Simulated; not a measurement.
Wanted: the native input for a run.

| Property | Result |
| --- | --- |
| Task | band structure |
| Functional | PBEsol |
| Potentials or basis | built-in PAW |
| Cutoff | 420 eV (not typed: the program's choice for these potentials) |
| k mesh | 7 × 7 × 5 |
| Occupations | fermi-dirac, width 0.05 eV |
| Spin | no spin polarisation |
| Path | [["G", "X", "M", "G", "Z", "R", "A", "Z"], ["X", "R"], ["M", "A"]] |
| Points for each segment of the path | 14 |

The system is TiSe.

```xyz
4
Lattice="4.1784 0.0000 0.0000 0.0000 4.1784 0.0000 0.0000 0.0000 5.9844" Properties=species:S:1:pos:R:3 pbc="T T T"
Se    0.0000    2.0892    4.5515
Se    2.0892    0.0000    1.4329
Ti    0.0000    0.0000    0.0000
Ti    2.0892    2.0892    0.0000
```

The cell comes from a database or a generator and needn't be the stable form of this composition.

One way to write it, as run:

input.yaml

```yaml
crystal:
  lattice:
    - [4.178357, 0.0, 0.0]
    - [0.0, 4.178357, 0.0]
    - [0.0, 0.0, 5.984423]
  atoms:
    - { symbol: Se, position: [0.0, 0.5, 0.760556] }
    - { symbol: Se, position: [0.5, 0.0, 0.239444] }
    - { symbol: Ti, position: [0.0, 0.0, 0.0] }
    - { symbol: Ti, position: [0.5, 0.5, 0.0] }
hamiltonian:
  xc: pbesol
  pseudopotentials: { kind: paw }
kpoints:
  mp_grid: { grid: [7, 7, 5] }
  band_path:
    path:
      - [[0.0, 0.0, 0.0], [0.0, 0.5, 0.0], [0.5, 0.5, 0.0], [0.0, 0.0, 0.0], [0.0, 0.0, 0.5], [0.0, 0.5, 0.5], [0.5, 0.5, 0.5], [0.0, 0.0, 0.5]]
      - [[0.0, 0.5, 0.0], [0.0, 0.5, 0.5]]
      - [[0.5, 0.5, 0.0], [0.5, 0.5, 0.5]]
    npoints: 14
scf:
  occupations: { method: fermi_dirac, width: 0.05 }
  n_extra_bands: 10
output:
  forces: true
  stress: true
  eigenvalues: true
  fatbands: true
```

Potentials or basis: built-in PAW.

Launch:

```sh
$ dft run input.yaml --threads 2 --pin off --max-ram 5632MiB --backend cpu --events-out ev --progress --plain --runs-dir out
```

It gave:

| Quantity | Value |
| --- | --- |
| Pressure | -2.8 GPa |
| Largest force | 0.344 eV/Å |
| Band gap on the k mesh | none (metal or under the smearing width) |

Caveat: this functional lacks dispersion, which binds the layers, so the pressure and a relaxed spacing across them are unreliable; the PAW data sets come from PBE, with cores solved anew for the run's functional, which leaves a small shift of forces and pressure.

Run time: 13 s on 2 threads of Arm Neoverse V2 (shared host), peak memory 0.49 GiB.
